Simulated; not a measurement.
# Cd3SeS2: from a guess to a relaxed structure

Aim: relax a trial structure of Cd3SeS2 and see where it ends.

Computed with an electronic-structure code (DFT PBE, scalar-relativistic, plane waves, PAW, unless a step's input says otherwise).

## Step 1: The structure to begin with

It takes space group P3m1 (No. 156, trigonal). The conventional cell has a = 4.257 Å, b = 4.257 Å, c = 20.824 Å, α = 90.00°, β = 90.00°, γ = 120.00°. Cd (site symmetry 3m) has 1 S at 2.57 Å and 3 Se at 2.65 Å in its first shell of neighbours. Around Cd (site symmetry 3m) lie 4 S at 2.57 to 2.58 Å. Around Cd (site symmetry 3m) lie 4 S at 2.57 to 2.59 Å. Cd (site symmetry 3m) has 3 S at 2.58 Å and 1 Se at 2.69 Å in its first shell of neighbours. Around Cd (site symmetry 3m) lie 3 S at 2.59 Å and 1 Se at 2.68 Å. Around Se (site symmetry 3m) lie 4 Cd at 2.65 to 2.69 Å. Se (site symmetry 3m) has 4 Cd at 2.65 to 2.68 Å in its first shell of neighbours. Only part of the 12 independent sites is listed.

Structure file:

```cif
data_structure
_symmetry_space_group_name_H-M 'P3m1'
_symmetry_Int_Tables_number 156
_cell_length_a 4.2568
_cell_length_b 4.2568
_cell_length_c 20.8239
_cell_angle_alpha 90.000
_cell_angle_beta 90.000
_cell_angle_gamma 120.000
_cell_volume 326.79
loop_
_atom_site_label
_atom_site_type_symbol
_atom_site_symmetry_multiplicity
_atom_site_Wyckoff_symbol
_atom_site_fract_x
_atom_site_fract_y
_atom_site_fract_z
_atom_site_occupancy
Cd1 Cd 1 c 0.66667 0.33333 0.00702 1
Cd2 Cd 1 c 0.66667 0.33333 0.33078 1
Cd3 Cd 1 c 0.66667 0.33333 0.66901 1
Cd4 Cd 1 a 0.00000 0.00000 0.16880 1
Cd5 Cd 1 a 0.00000 0.00000 0.49279 1
Cd6 Cd 1 a 0.00000 0.00000 0.83082 1
Se1 Se 1 a 0.00000 0.00000 0.62174 1
Se2 Se 1 a 0.00000 0.00000 0.95976 1
S1 S 1 c 0.66667 0.33333 0.13030 1
S2 S 1 c 0.66667 0.33333 0.45434 1
S3 S 1 c 0.66667 0.33333 0.79230 1
S4 S 1 a 0.00000 0.00000 0.29234 1
```

The start is the relaxed end of an invented cell (made as: elements ordered on the sites of the CdS type, S/Se on S (P3m1, No. 156)), taken up again for a closer look.

## Step 2: The guess as it stands, on a coarse mesh

Input file input.yaml:

```yaml
crystal:
  lattice:
    - [4.2568204, 0.0, 0.0]
    - [-2.1284102, 3.6865146, 0.0]
    - [0.0, 0.0, 20.8238974]
  atoms:
    - { symbol: Cd, position: [0.6666667, 0.3333333, 0.007024] }
    - { symbol: Cd, position: [0.6666667, 0.3333333, 0.330783] }
    - { symbol: Cd, position: [0.6666667, 0.3333333, 0.66901] }
    - { symbol: Cd, position: [0.0, 0.0, 0.168797] }
    - { symbol: Cd, position: [0.0, 0.0, 0.492792] }
    - { symbol: Cd, position: [0.0, 0.0, 0.830818] }
    - { symbol: Se, position: [0.0, 0.0, 0.621738] }
    - { symbol: Se, position: [0.0, 0.0, 0.959756] }
    - { symbol: S, position: [0.6666667, 0.3333333, 0.130303] }
    - { symbol: S, position: [0.6666667, 0.3333333, 0.454341] }
    - { symbol: S, position: [0.6666667, 0.3333333, 0.792299] }
    - { symbol: S, position: [0.0, 0.0, 0.292338] }
basis:
  ecutwfc: 420
kpoints:
  mp_grid: { grid: [6, 6, 1] }
hamiltonian:
  xc: pbe
scf:
  occupations: { method: gaussian, width: 0.1 }
  lower_state_search: "off"
output:
  forces: true
  stress: true
  eigenvalues: true
```

Run with:

```bash
$ dft run input.yaml --threads 4 --pin off --max-ram 8192MiB --backend cpu --events-out ev --progress --plain --runs-dir out
```

The program printed:

```text
Warning: RAYON_NUM_THREADS=4 ignored (pool sized by the plan → 4); use --threads N
Engine: dft, aarch64-unknown-linux-gnu
Pseudopotentials: kind: paw
Pseudopotential: Cd, paw, valence charge 20, recommended cutoff 420 eV (normal), Cd.paw
Pseudopotential: Se, paw, valence charge 16, recommended cutoff 420 eV (normal), Se.paw
Pseudopotential: S, paw, valence charge 6, recommended cutoff 420 eV (normal), S.paw
Functional definition: PBE
  parameter kappa = 0.804
  parameter beta = 0.06672455060314922
  exchange = pbe_x(kappa = kappa, mu = beta*pi^2/3)
  correlation = pbe_c(beta = beta)
Crystal: 12 atoms, lattice volume = 326.786 Å³
Basis set: ecut = 420 eV, 6351 PW (Γ), exchange–correlation on 60×60×288 points (8 copies of the dense FFT grid, shifted against one another)
Bands: 106, of which v1, the nominal top of the filled ones, is band 88 counted from 1 (87 counted from 0)
Symmetry: 6 space group operations
Space group: P3m1 (ITA 156), of the structure as read, at distance tolerance 6.9e-5 Å
k-points: 7 of 36 (time reversal used)
Non-local potential: Cd, projectors of the file, l = 0: 3, l = 1: 2, l = 2: 2, l = 3: 1
Non-local potential: Se, projectors of the file, l = 0: 2, l = 1: 2, l = 2: 3, l = 3: 1
Non-local potential: S, projectors of the file, l = 0: 2, l = 1: 2, l = 2: 2
PAW form: soft (Blöchl's): semilocal exchange-correlation on the pseudo side does not see the compensation charge
PAW one-centre angular grid: Cd, 590 points (default); XC on 64 Gauss nodes
PAW one-centre angular grid: Se, 590 points (default); XC on 64 Gauss nodes
PAW one-centre angular grid: S, 110 points (default); XC on 64 Gauss nodes
Initial density: superposition of atomic densities (neutral atoms: chi_scale 0, normalization atom), corrected by the library's trained network
Initial wavefunctions: pseudopotential atomic-orbital guess
Functional: x = pbe(κ = 0.804, μ = 0.2195149727645171), c = pbe(β = 0.06672455060314922)
SCF iter   1: F=—  HF=-64080.814194 eV  |F-HF|=—  |Δ(HF+E_count)|=         —  Δρ=6.96e-4  dr2=3.41e-3  ethr=1.77e-3  ⟨swp⟩=6.1  Hψ=2620  notcnv=0  defer=11
preconditioner: auto → Resta (q_TF=auto, 2.461 Å⁻¹)  ε∞=4.5  [insulator: Δε(μ)=0.693 eV  Ē_g=11.389 eV  σ=0.100 eV  W_gap=1.00  n_scr=82 (ndim 8)  ℏωp=21.3 eV  f_vac=0.169  D(μ)=0.00/eV (n_scr^D=0)  ε∞_Penn≈4.5]
SCF iter   2: F=—  HF=-64080.818834 eV  |F-HF|=—  |Δ(HF+E_count)|=   4.64e-3  Δρ=4.19e-4  dr2=1.04e-3  ethr=1.94e-6  ⟨swp⟩=2.0  Hψ=1232  notcnv=0  defer=11
SCF iter   3: F=—  HF=-64080.818950 eV  |F-HF|=—  |Δ(HF+E_count)|=   1.16e-4  Δρ=1.78e-4  dr2=9.67e-5  ethr=5.88e-7  ⟨swp⟩=2.0  Hψ=1039  notcnv=0  defer=3
automatic band count: iteration 3 solves 102 bands in place of 106: the levels show a gap, and the empty bands left out lie too high to hold charge; the band table lists the bands solved (type scf.n_extra_bands for more)
SCF iter   4: F=—  HF=-64080.818533 eV  |F-HF|=—  |Δ(HF+E_count)|=   4.17e-4  Δρ=7.72e-5  dr2=2.39e-5  ethr=5.49e-8  ⟨swp⟩=2.1  Hψ=971  notcnv=0  defer=3
SCF iter   5: F=—  HF=-64080.818553 eV  |F-HF|=—  |Δ(HF+E_count)|=   1.97e-5  Δρ=2.61e-5  dr2=3.41e-6  ethr=1.36e-8  ⟨swp⟩=2.0  Hψ=1037  notcnv=0  defer=3
SCF iter   6: F=—  HF=-64080.818555 eV  |F-HF|=—  |Δ(HF+E_count)|=   2.14e-6  Δρ=8.02e-6  dr2=3.47e-7  ethr=1.94e-9  ⟨swp⟩=2.0  Hψ=1109  notcnv=0  defer=3
SCF iter   7: F=-64080.818555 eV  HF=-64080.818555 eV  |F-HF|=3.98e-8  |Δ(HF+E_count)|=   4.53e-7  Δρ=2.98e-6  dr2=4.47e-8  ethr=5.68e-11  ⟨swp⟩=8.4  Hψ=2914  notcnv=0
SCF 1 converged in 7 iterations: F = -64080.818555 eV  dr2 = 4.47e-8
SCF converged after 7 iterations
Free energy (F): -64080.818555 eV
Harris-Foulkes:  -64080.818555 eV  (|F-HF|=3.98e-8)
Internal energy: -64080.818555 eV  (E = F + TS)
E sigma→0 (E₀):  -64080.818555 eV
Entropy (-TS):   -0.000000 eV (-0.000 meV/atom)
Fermi energy:    6.971467 eV
--- Per-component energies (eV) ---
  E_band       = -3906.977002
  E_kinetic    = 3688.972837
  E_local      = -30502.800664  (includes V_loc(G=0)·N_el)
  E_nonlocal   = -875.563784
  E_hartree    = 14239.989821
  E_xc         = -1654.611180
  E_vxc        = -1872.114394  (∫ρ·V_xc dr)
  E_paw        = -30725.403583  (= ΣΔE_a)
  E_vpaw       = -2825.472225  (= ΣTr[D̂ρ^β])
  E_aug_tail   = -0.001154  (compensation charges beyond the density's cutoff)
  E_ewald      = -18251.400849
  E_smearing   = -0.000000  (= −TS)
  E_closure    = -0.000000  (closes the sum)
  Σ components = -64080.818555   (vs F -64080.818555, Δ=0.00e0)
--- Forces (eV/Å), atoms counted from 1 ---
  atom   1  Cd     0.00000000     0.00000000    -0.00347185
  atom   2  Cd     0.00000000     0.00000000    -0.00280619
  atom   3  Cd     0.00000000     0.00000000    -0.00315866
  atom   4  Cd     0.00000000    -0.00000000    -0.00352218
  atom   5  Cd     0.00000000    -0.00000000    -0.00409268
  atom   6  Cd     0.00000000    -0.00000000    -0.00445800
  atom   7  Se     0.00000000    -0.00000000     0.00279585
  atom   8  Se    -0.00000000    -0.00000000     0.00372740
  atom   9  S      0.00000000     0.00000000     0.00310867
  atom  10  S      0.00000000     0.00000000     0.00437236
  atom  11  S      0.00000000     0.00000000     0.00436842
  atom  12  S      0.00000000    -0.00000000     0.00318651
  max |Σ_I F_I| component: 4.96e-5 eV/Å
--- Stress (GPa, compression-positive) ---
       -0.006000       0.000000      -0.000000
        0.000000      -0.006000      -0.000000
       -0.000000      -0.000000       0.021080
  P = ⅓ Tr σ = 0.0030 GPa (0.030 kbar)
--- Band table (eV; the first three rows and the last of 7) ---
  k-point 0: bands = ["-94.9551", "-94.9495", "-94.9227", "-94.9173", "-94.8602", "-94.8291", "-56.0349", "-56.0212", "-56.0212", "-56.0211", "-56.0210", "-56.0210", "-56.0025", "-55.9889", "-55.9889", "-55.9888", "-55.9888", "-55.9887", "-55.9346", "-55.9346", "-55.9216", "-55.9034", "-55.9034", "-55.8904", "-39.8755", "-39.8703", "-39.8703", "-39.8588", "-39.8588", "-39.8439", "-39.8387", "-39.8387", "-39.8272", "-39.8272", "-5.7332", "-5.6395", "-5.6293", "-5.4571", "-5.4410", "-5.3513", "-1.2247", "-1.2247", "-1.2091", "-1.2091", "-1.2031", "-1.1932", "-1.1932", "-1.1602", "-1.1602", "-1.1271", "-1.1020", "-1.0864", "-1.0864", "-1.0550", "-1.0550", "-0.8781", "-0.8781", "-0.8656", "-0.8656", "-0.8421", "-0.8421", "-0.8174", "-0.8061", "-0.8061", "-0.7903", "-0.7722", "-0.7722", "-0.7433", "-0.7433", "-0.5041", "2.3292", "3.1568", "3.2094", "4.8551", "4.9195", "5.6085", "5.6085", "5.7924", "5.7924", "5.8307", "5.8307", "6.1077", "6.1077", "6.3584", "6.5189", "6.5189", "6.6118", "6.6118", "7.3217", "8.5483", "8.5873", "8.8834", "9.1255", "9.1945", "12.2396", "12.3936", "12.6700", "12.6700", "12.8124", "12.8124", "12.8465", "12.8465"]
  k-point 1: bands = ["-94.9551", "-94.9495", "-94.9227", "-94.9173", "-94.8602", "-94.8291", "-56.0349", "-56.0213", "-56.0212", "-56.0211", "-56.0211", "-56.0210", "-56.0025", "-55.9890", "-55.9889", "-55.9889", "-55.9888", "-55.9887", "-55.9346", "-55.9346", "-55.9216", "-55.9035", "-55.9034", "-55.8904", "-39.8755", "-39.8703", "-39.8703", "-39.8588", "-39.8588", "-39.8439", "-39.8387", "-39.8387", "-39.8272", "-39.8272", "-5.6518", "-5.5674", "-5.5582", "-5.4082", "-5.3936", "-5.3154", "-1.1918", "-1.1897", "-1.1729", "-1.1718", "-1.1556", "-1.1550", "-1.1494", "-1.1218", "-1.1176", "-1.0962", "-1.0663", "-1.0516", "-1.0355", "-1.0204", "-1.0086", "-0.8974", "-0.8899", "-0.8762", "-0.8635", "-0.8582", "-0.8499", "-0.8402", "-0.8065", "-0.8020", "-0.7819", "-0.7686", "-0.7398", "-0.7006", "-0.6759", "-0.4531", "2.4906", "3.1848", "3.2186", "4.4130", "4.4339", "4.7480", "5.0153", "5.1849", "5.2933", "5.3323", "5.5374", "5.5839", "5.7877", "5.8813", "5.9112", "6.1904", "6.2842", "6.4074", "8.4930", "9.2168", "9.2454", "9.6972", "9.9732", "10.0313", "11.8466", "11.9260", "12.0182", "12.0804", "12.1476", "12.9132", "12.9740", "13.0263"]
  k-point 2: bands = ["-94.9551", "-94.9495", "-94.9227", "-94.9173", "-94.8602", "-94.8291", "-56.0349", "-56.0214", "-56.0213", "-56.0212", "-56.0211", "-56.0211", "-56.0024", "-55.9891", "-55.9890", "-55.9889", "-55.9889", "-55.9887", "-55.9348", "-55.9346", "-55.9216", "-55.9036", "-55.9035", "-55.8904", "-39.8755", "-39.8704", "-39.8703", "-39.8588", "-39.8587", "-39.8439", "-39.8388", "-39.8387", "-39.8272", "-39.8272", "-5.4765", "-5.4168", "-5.4084", "-5.3163", "-5.3046", "-5.2540", "-1.1513", "-1.1336", "-1.1245", "-1.1077", "-1.1065", "-1.0880", "-1.0666", "-1.0345", "-1.0342", "-1.0104", "-0.9857", "-0.9549", "-0.9499", "-0.9285", "-0.9182", "-0.8945", "-0.8752", "-0.8608", "-0.8537", "-0.8448", "-0.8228", "-0.7897", "-0.7853", "-0.7540", "-0.7299", "-0.7248", "-0.7172", "-0.5326", "-0.5189", "-0.3628", "2.6786", "2.8095", "2.8422", "3.2866", "3.3560", "3.6021", "4.0362", "4.5516", "4.6159", "4.8490", "5.0818", "5.1387", "5.5002", "5.5339", "5.6065", "5.6887", "5.8617", "6.0285", "9.4941", "9.5455", "9.5722", "10.1479", "10.2367", "10.3197", "11.5237", "11.6239", "11.6695", "11.8376", "12.0077", "12.4148", "13.2867", "13.4966"]
  k-point 6: bands = ["-94.9551", "-94.9495", "-94.9227", "-94.9173", "-94.8602", "-94.8291", "-56.0349", "-56.0214", "-56.0214", "-56.0212", "-56.0212", "-56.0211", "-56.0024", "-55.9891", "-55.9891", "-55.9891", "-55.9890", "-55.9887", "-55.9348", "-55.9347", "-55.9215", "-55.9036", "-55.9036", "-55.8904", "-39.8755", "-39.8704", "-39.8703", "-39.8588", "-39.8588", "-39.8439", "-39.8388", "-39.8387", "-39.8272", "-39.8272", "-5.3022", "-5.2950", "-5.2755", "-5.2699", "-5.2622", "-5.2424", "-1.1461", "-1.0988", "-1.0756", "-1.0710", "-1.0468", "-1.0438", "-1.0121", "-1.0044", "-0.9891", "-0.9842", "-0.9632", "-0.9354", "-0.8842", "-0.8778", "-0.8743", "-0.8713", "-0.8653", "-0.8587", "-0.8521", "-0.8232", "-0.8219", "-0.7925", "-0.7907", "-0.7623", "-0.3997", "-0.3883", "-0.3875", "-0.3770", "-0.3738", "-0.3649", "2.5888", "2.6381", "2.6415", "2.8073", "2.8571", "2.9923", "3.5577", "3.8368", "3.9092", "4.4744", "4.6360", "4.6549", "4.7594", "4.9448", "5.1282", "5.1746", "5.2628", "5.3884", "10.6017", "10.6528", "10.7109", "10.7771", "11.0098", "11.0669", "11.2963", "11.6487", "11.8052", "12.5314", "12.5850", "12.8116", "12.9359", "13.0940"]
```

Run time: 4.4 s. Hardware: 4 threads of Arm Neoverse V2, shared host; peak memory 0.96 GiB.

Read-out: pressure 0.0 GPa, largest force 0.00 eV/Å, gap on this mesh 0.71 eV. The relaxation goes to the converged mesh at once.

(Continued in part 2 of 2.)
